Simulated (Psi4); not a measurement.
# SnCl2 (SMILES [Cl][Sn][Cl]) at MN15/def2-TZVPP (core potential, sweep point 4)

Aim: the vertical ionisation energy of SnCl2 at MN15/def2-TZVPP (core potential, sweep point 4), from 2 runs. Input form: a Python script.

Program for the calculation: Psi4 1.11.

### Step 1. The molecule

SnCl2 has 3 atoms, charge 0, and is taken as a singlet. SMILES: `[Cl][Sn][Cl]`. Geometry: relaxed at PBE0-D4/def2-TZVP.

Bond lengths: Cl1–Sn2 2.363 Å, Sn2–Cl3 2.363 Å. Angles: Cl1–Sn2–Cl3 98.4°.

### Step 2. A single-point energy at MN15/def2-TZVPP (core potential, sweep point 4)

Contents of cl2sn.py:

```python
import psi4

psi4.set_memory(1600000000)
psi4.set_num_threads(1)
psi4.core.set_output_file('psi4.out', False)

m = psi4.geometry("""
Cl     1.154200     1.220700     0.756000
Sn    -0.796900     0.518900    -0.376600
Cl    -0.368200    -1.804500    -0.392600
symmetry c1
""")

psi4.set_options({
    'basis': 'def2-TZVPP',
    'puream': True,
    'scf_type': 'pk',
    'dft_radial_points': 99,
    'dft_spherical_points': 590,
})

result = psi4.energy('mn15')
print('E =', round(result, 9))
```

Command:

```
python cl2sn.py
```

psi4.out:

```text
[...]
    !!!  WARNING: ECP capability is in beta. Please check occupations closely.  !!!
[...]
  Running in c1 symmetry.
[...]
  Nuclear repulsion =  210.297974598311555
[...]
  Multiplicity = 1
[...]
  Nalpha       = 28
  Nbeta        = 28
[...]
    Number of basis functions: 134
[...]
 WARNING: Atomic UHF is not converging! Try casting from a smaller basis or call Rob at CCMST.
   -------------------------
[...]
   @RKS iter   1: -1134.04190418494159   -1.30978e+00   5.19987e-03 DIIS/ADIIS
[...]
   @RKS iter   8: -1134.19149044176402   -1.14635e-07   5.28860e-07 DIIS
[...]
    Orbital Energies [Eh]
    ---------------------
    Doubly Occupied:
       1A   -100.325693     2A   -100.325675     3A     -9.149015
       4A     -9.148998     5A     -7.164689     6A     -7.164673
       7A     -7.160854     8A     -7.160838     9A     -7.158776
      10A     -7.158759    11A     -4.981257    12A     -3.413905
      13A     -3.407200    14A     -3.404785    15A     -1.118812
      16A     -1.116038    17A     -1.113925    18A     -1.113690
      19A     -1.108880    20A     -0.840325    21A     -0.820239
      22A     -0.530265    23A     -0.404881    24A     -0.382605
      25A     -0.378223    26A     -0.358025    27A     -0.348504
      28A     -0.320271
[...]
  @RKS Final Energy: -1134.19149044176402
   => Energetics <=
    Nuclear Repulsion Energy =            210.2979745983115549
    One-Electron Energy =               -2067.3921127735820846
    Two-Electron Energy =                 765.1004942770273374
    DFT Exchange-Correlation Energy =     -42.1978465435205692
    Empirical Dispersion Energy =           0.0000000000000000
    VV10 Nonlocal Energy =                  0.0000000000000000
    Total Energy =                      -1134.1914904417637899
[...]
 Multipole Moments:
 ------------------------------------------------------------------------------------
     Multipole            Electronic (a.u.)      Nuclear  (a.u.)        Total (a.u.)
 ------------------------------------------------------------------------------------
 L = 1.  Multiply by 2.5417464519 to convert [e a0] to [Debye]
 Dipole X            :        -34.3013464           33.1509764           -1.1503700
 Dipole Y            :         21.2886965          -20.5747249            0.7139716
 Dipole Z            :         -0.0000002           -0.0000000           -0.0000002
 Magnitude           :                                                    1.3539227
[...]
```

On the terminal:

```text
E = -1134.191490442
```

It took 19 s on 1 thread of Intel Xeon Platinum 8488C (Sapphire Rapids), shared host; peak memory 0.96 GiB.

### Step 3. The doublet cation, same level

Contents of calc.py:

```python
import psi4

psi4.set_memory('1600 MB')
psi4.set_num_threads(1)
psi4.core.set_output_file('psi4.out', False)

molecule = psi4.geometry("""
1 2
Cl     1.154200     1.220700     0.756000
Sn    -0.796900     0.518900    -0.376600
Cl    -0.368200    -1.804500    -0.392600
units angstrom
symmetry c1
""")

psi4.set_options({
    'reference': 'uks',
    'puream': True,
    'scf_type': 'pk',
    'dft_radial_points': 99,
    'dft_spherical_points': 590,
    'maxiter': 150,
})

result = psi4.energy("mn15/def2-TZVPP")
print('E =', round(result, 9))
```

Command:

```
python calc.py
```

psi4.out:

```text
[...]
    !!!  WARNING: ECP capability is in beta. Please check occupations closely.  !!!
[...]
  Running in c1 symmetry.
[...]
  Nuclear repulsion =  210.297974598311555
[...]
  Multiplicity = 2
[...]
  Nalpha       = 28
  Nbeta        = 27
[...]
    Number of basis functions: 134
[...]
 WARNING: Atomic UHF is not converging! Try casting from a smaller basis or call Rob at CCMST.
   -------------------------
[...]
   @UKS iter   1: -1133.72652533779956   -9.94403e-01   4.29322e-03 ADIIS/DIIS
[...]
   @UKS iter  11: -1133.81284263166981   -1.46727e-07   3.45073e-07 DIIS
[...]
   @S^2 Observed:                7.596443409E-01
[...]
    Orbital Energies [Eh]
    ---------------------
    Alpha Occupied:
       1A   -100.575455     2A   -100.575437     3A     -9.396043
       4A     -9.396024     5A     -7.417440     6A     -7.417425
       7A     -7.404545     8A     -7.404528     9A     -7.403842
      10A     -7.403818    11A     -5.236922    12A     -3.669666
      13A     -3.662349    14A     -3.661294    15A     -1.373734
      16A     -1.370771    17A     -1.369658    18A     -1.369573
      19A     -1.364616    20A     -1.076582    21A     -1.056815
      22A     -0.769596    23A     -0.642078    24A     -0.611315
      25A     -0.602627    26A     -0.583979    27A     -0.576145
      28A     -0.565625
    Alpha Virtual:
[...]
  @UKS Final Energy: -1133.81284263166981
   => Energetics <=
    Nuclear Repulsion Energy =            210.2979745983115549
    One-Electron Energy =               -2053.7547557598104504
    Two-Electron Energy =                 751.6470082654685712
    DFT Exchange-Correlation Energy =     -42.0030697356394072
    Empirical Dispersion Energy =           0.0000000000000000
    VV10 Nonlocal Energy =                  0.0000000000000000
    Total Energy =                      -1133.8128426316695823
[...]
 Multipole Moments:
 ------------------------------------------------------------------------------------
     Multipole            Electronic (a.u.)      Nuclear  (a.u.)        Total (a.u.)
 ------------------------------------------------------------------------------------
 L = 1.  Multiply by 2.5417464519 to convert [e a0] to [Debye]
 Dipole X            :        -34.0224321           33.1509764           -0.8714558
 Dipole Y            :         21.1157060          -20.5747249            0.5409811
 Dipole Z            :         -0.0000002           -0.0000000           -0.0000002
 Magnitude           :                                                    1.0257172
[...]
```

The script printed:

```text
E = -1133.812842632
```

Run time: 30 s. Hardware: 1 thread of Intel Xeon Platinum 8488C (Sapphire Rapids), shared host; peak memory 0.96 GiB.

### Step 4. What came out

At MN15/def2-TZVPP (core potential, sweep point 4):

| quantity | value |
| --- | --- |
| singlet SnCl2: total energy | -1134.19149 Eh |
| singlet SnCl2: dipole moment | 3.44 D |
| singlet SnCl2: HOMO energy | -8.72 eV |
| singlet SnCl2: LUMO energy | -2.80 eV |
| singlet SnCl2: HOMO–LUMO gap | 5.92 eV |
| doublet cation: total energy | -1133.81284 Eh |
| doublet cation: HOMO energy (highest over α and β) | -15.39 eV |
| doublet cation: LUMO energy (lowest over α and β) | -11.89 eV |
| doublet cation: ⟨S²⟩ | 0.760 |
| vertical ionisation energy (to the doublet cation) | 10.304 eV |

In words: Removing an electron at fixed nuclei costs 10.30 eV (238 kcal/mol). The negative HOMO energy of the first species, 8.72 eV, lies 1.59 eV below that difference.
